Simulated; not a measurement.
# ZnSnSb2: the cost of one run

Computed with an electronic-structure code (DFT PBE, scalar-relativistic, plane waves, PAW, unless a step's input says otherwise).

### 1 Starting point

It takes space group P-4m2 (No. 115, tetragonal). Conventional cell: a = 4.486 Å, b = 4.486 Å, c = 6.276 Å, α = 90.00°, β = 90.00°, γ = 90.00°. Zn (site symmetry -4m2) is surrounded by 4 Sb at 2.64 Å. Around Sn (site symmetry -4m2) lie 4 Sb at 2.84 Å. Sb (site symmetry 2mm) has 2 Zn at 2.64 Å and 2 Sn at 2.84 Å as nearest neighbours.

As a file:

```
CELL_PARAMETERS angstrom
4.48564 0.00000 0.00000
0.00000 4.48564 0.00000
0.00000 0.00000 6.27554
ATOMIC_POSITIONS crystal
Zn 0.00000 0.00000 0.00000
Sn 0.50000 0.50000 0.50000
Sb 0.00000 0.50000 0.22240
Sb 0.50000 0.00000 0.77760
```

The structure comes from the Materials Project (structure only).

### 2 Another functional, on a distorted cell: LDA

What differs from the listed cell: strain xx, yy, zz, yz, xz, xy = -0.2, -0.2, +5.8, +0.0, +0.0, +0.0 %; atoms moved by 0.06 Å root mean square, at most 0.08 Å.

input.yaml

```yaml
crystal:
  lattice:
    - [4.4777492965, 0.0, 0.0]
    - [0.0, 4.4777492965, 0.0]
    - [0.0, 0.0, 6.6410298306]
  atoms:
    - { symbol: Zn, position: [0.0, 0.0, 0.0] }
    - { symbol: Sn, position: [0.5, 0.5, 0.5] }
    - { symbol: Sb, position: [0.0, 0.5, 0.2088822277] }
    - { symbol: Sb, position: [0.5, 0.0, 0.7911177723] }
basis:
  ecutwfc: 420
kpoints:
  mp_grid: { grid: [10, 10, 8] }
hamiltonian:
  xc: lda
scf:
  occupations: { method: gaussian, width: 0.1 }
output:
  forces: true
  stress: true
  eigenvalues: true
```

Q: Estimate wall time and peak memory on 1 thread of an Arm CPU, shared host.

About 39 s, with a peak of 0.58 GiB.
